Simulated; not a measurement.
# Li: a trial structure relaxed, part 3 of 3

The task: take a trial cell of Li to zero force and stress.

DFT PBE, scalar-relativistic, plane waves, PAW. Earlier steps stand in the parts before.

**4. Full relaxation**

The end of the coarse run is the new start.

The input, input.yaml:

```yaml
crystal:
  lattice:
    - [3.0634154044, -3.5e-07, 0.0]
    - [-1.5317073991, 2.6529957375, 0.0]
    - [0.0, 0.0, 23.8]
  atoms:
    - { symbol: Li, position: [0.0, 0.0, 0.2941176471] }
  periodic: [true, true, false]
basis:
  ecutwfc: 420
kpoints:
  mp_grid: { grid: [24, 24, 1] }
hamiltonian:
  xc: pbe
scf:
  occupations: { method: gaussian, width: 0.1 }
output:
  forces: true
  stress: true
  eigenvalues: true
  write_density: true
  write_potential: true
  elf: true
  volumetric_format: npy
relax:
  adjacent_minimum: "off"
  f_tol: 0.01
  max_steps: 80
  cell: { stress_2d_tol: 0.02 }
```

Run with:

```
$ dft run input.yaml --threads 1 --pin off --max-ram 2048MiB --backend cpu --events-out ev --progress --plain --runs-dir out
```

The log of the run (excerpt; [...] marks lines left out):

```text
Warning: RAYON_NUM_THREADS=1 ignored (pool sized by the plan → 1); use --threads N
[...]
Pseudopotentials: kind: paw
Pseudopotential: Li, paw, valence charge 3, recommended cutoff 420 eV (normal), Li.paw
Functional definition: PBE
[...]
Crystal: 1 atoms, lattice volume = 193.428 Å³
Basis set: ecut = 420 eV, 3763 PW (Γ), exchange–correlation on 48×48×320 points (8 copies of the dense FFT grid, shifted against one another)
[...]
  ° read free of the cell's end (the report's vacuum.weakly_bound_levels)
--- Relaxed structure (3 steps of the walk, 3 accepted, 1 SCFs on fresh bases) ---
  F+E_penalty+E_count = -204.18561649 eV   max|allowed force component| = 0.000e0 eV/Å   (the final SCF, on the basis selected at the relaxed cell)
  cell:  # Å, volume = 197.0861 Å³
    - [3.0922473737279947, -3.5328891569605175e-7, 0.0]
    - [-1.5461233809068213, 2.677964957078615, 0.0]
    - [0.0, 0.0, 23.8]
  atoms:
    - { symbol: Li, position: [0.0, 0.0, 0.29411764710000005] }
```

It took 13 s on 1 thread of Intel Xeon 6975P-C (Granite Rapids), shared host; peak memory 0.49 GiB.

Relaxation path:

```tsv
step	energy from step 1 (eV/cell)	largest force component (eV/Å)	area (Å²)
1	0.0000	0.0000	8.127
2	-0.0002	0.0000	8.152
3	-0.0006	0.0000	8.281
4	-0.0006	0.0000	8.281
```

Step 1 is the start. The plane-wave basis is chosen anew at step 4, where the geometry repeats and the energy can jump.

```tsv
	before	after
a (Å)	3.063	3.092
b (Å)	3.063	3.092
γ (°)	120.0	120.0
area (Å²/atom)	8.13	8.28
thickness between outermost nuclei (Å)	0.00	0.00
shortest distance (Å)	3.063	3.092
layer group	p6/mmm (No. 80)	p6/mmm (No. 80)
```

Density in a lattice plane of the grid's cell (edges 3.09 and 23.80 Å, at 0.000 of the third edge), which holds Li.

Values in e/Å³, 12 rows by 6 columns:
```
0.00 0.00 0.00 0.00 0.00 0.00
0.00 0.00 0.00 0.00 0.00 0.00
0.00 0.00 0.00 0.00 0.00 0.00
0.00 0.00 0.00 0.00 0.00 0.00
0.00 0.00 0.00 0.00 0.00 0.00
0.00 0.00 0.00 0.00 0.00 0.00
0.00 0.00 0.00 0.00 0.00 0.00
0.03 0.03 0.03 0.03 0.03 0.03
0.02 0.02 0.03 0.03 0.03 0.02
0.00 0.00 0.00 0.00 0.00 0.00
0.00 0.00 0.00 0.00 0.00 0.00
0.00 0.00 0.00 0.00 0.00 0.00
```
Columns run along the first of these edges and rows up along the second, over one cell in 6 and 12 even steps from the bottom left corner. Atoms in the plane (fractional): Li at (0.00, 0.29).

ELF in the same plane.

Ten even steps from ' ' (0.00) to '@' (0.96):
```
            
            
            
            
            
            
            
            
            
            
            
            
  ::++**++::
@@==::@@::==
    **%%**  
  ..........
            
            
            
            
```
Columns run along the first of these edges and rows up along the second, over one cell in 6 and 20 even steps from the bottom left corner. Atoms in the plane (fractional): Li at (0.00, 0.29).

Both are smooth fields of the valence electrons: close to the nuclei they are not physical.

The highest ELF values outside the cores: 0.93 between the atoms, 1.7 Å from Li.

**5. Changed: scf.algorithm direct_min**

The input, input.yaml:

```yaml
crystal:
  lattice:
    - [3.0922473737, -3.533e-07, 0.0]
    - [-1.5461233809, 2.6779649571, 0.0]
    - [0.0, 0.0, 23.8]
  atoms:
    - { symbol: Li, position: [0.0, 0.0, 0.2941176471] }
  periodic: [true, true, false]
basis:
  ecutwfc: 420
kpoints:
  mp_grid: { grid: [24, 24, 1] }
hamiltonian:
  xc: pbe
scf:
  occupations: { method: gaussian, width: 0.1 }
  algorithm: direct_min
output:
  forces: true
  eigenvalues: true
  stress: true
```

Run with:

```
$ dft run input.yaml --threads 1 --pin off --max-ram 2048MiB --backend cpu --events-out ev --progress --plain --runs-dir out
```

The log of the run (excerpt; [...] marks lines left out):

```text
Warning: RAYON_NUM_THREADS=1 ignored (pool sized by the plan → 1); use --threads N
[...]
[... 3 set-up lines as earlier in the session ...]
[...]
Crystal: 1 atoms, lattice volume = 197.086 Å³
Basis set: ecut = 420 eV, 3823 PW (Γ), exchange–correlation on 48×48×320 points (8 copies of the dense FFT grid, shifted against one another)
[...]
--- Forces (eV/Å), atoms counted from 1 ---
  atom   1  Li     0.00000000    -0.00000000     0.00000000
[...]
--- 2D stress c σ (N/m, compression-positive) ---
        0.002955      -0.000000       0.000000
       -0.000000       0.002955       0.000000
        0.000000       0.000000       0.000000
  P = ½ c Tr σ = 0.0030 N/m
--- Band table (eV; the first three rows and the last of 61) ---
  k-point 0: bands = ["-50.5545", "-5.4128", "-2.9290", "-0.3936 (-0.4019°)", "0.0738", "0.7157"]
[...]
  ° read free of the cell's end (the report's vacuum.weakly_bound_levels)
```

It took 4.3 s on 1 thread of Intel Xeon 6975P-C (Granite Rapids), shared host; peak memory 0.47 GiB.

```tsv
run	ending	energy change	gap (eV)	force (eV/Å)	cycles	time
step 4	converged	0	0.00	0.00	-	13 s
variant	converged	0.0 meV/atom	0.00	0.00	4	4.3 s
```

Same state: the changed solver leaves the energy within 0.5 meV/atom.

**6. Results**

The summary covers parts 1 to 3. Changes of volume or cell count from the first structure of part 1.

| quantity | value |
| --- | --- |
| symmetry at the end (tolerance 0.05 Å) | layer group p6/mmm (No. 80) |
| relaxed cell | a = 3.092 Å, b = 3.092 Å, γ = 120.0° |
| area | 8.28 Å²/atom |
| thickness between outermost nuclei | 0.00 Å |
| energy over the standard state | +0.50 eV/atom |
| gap on the mesh | none (metal) |

The layer group p6/mmm (No. 80) is kept, and the area per atom grows by 49.8 % from the first guess. It lies above the element's standard state, so it is metastable at best. No finished test with a distortion of lower symmetry is shown, so the end may be a saddle point. 
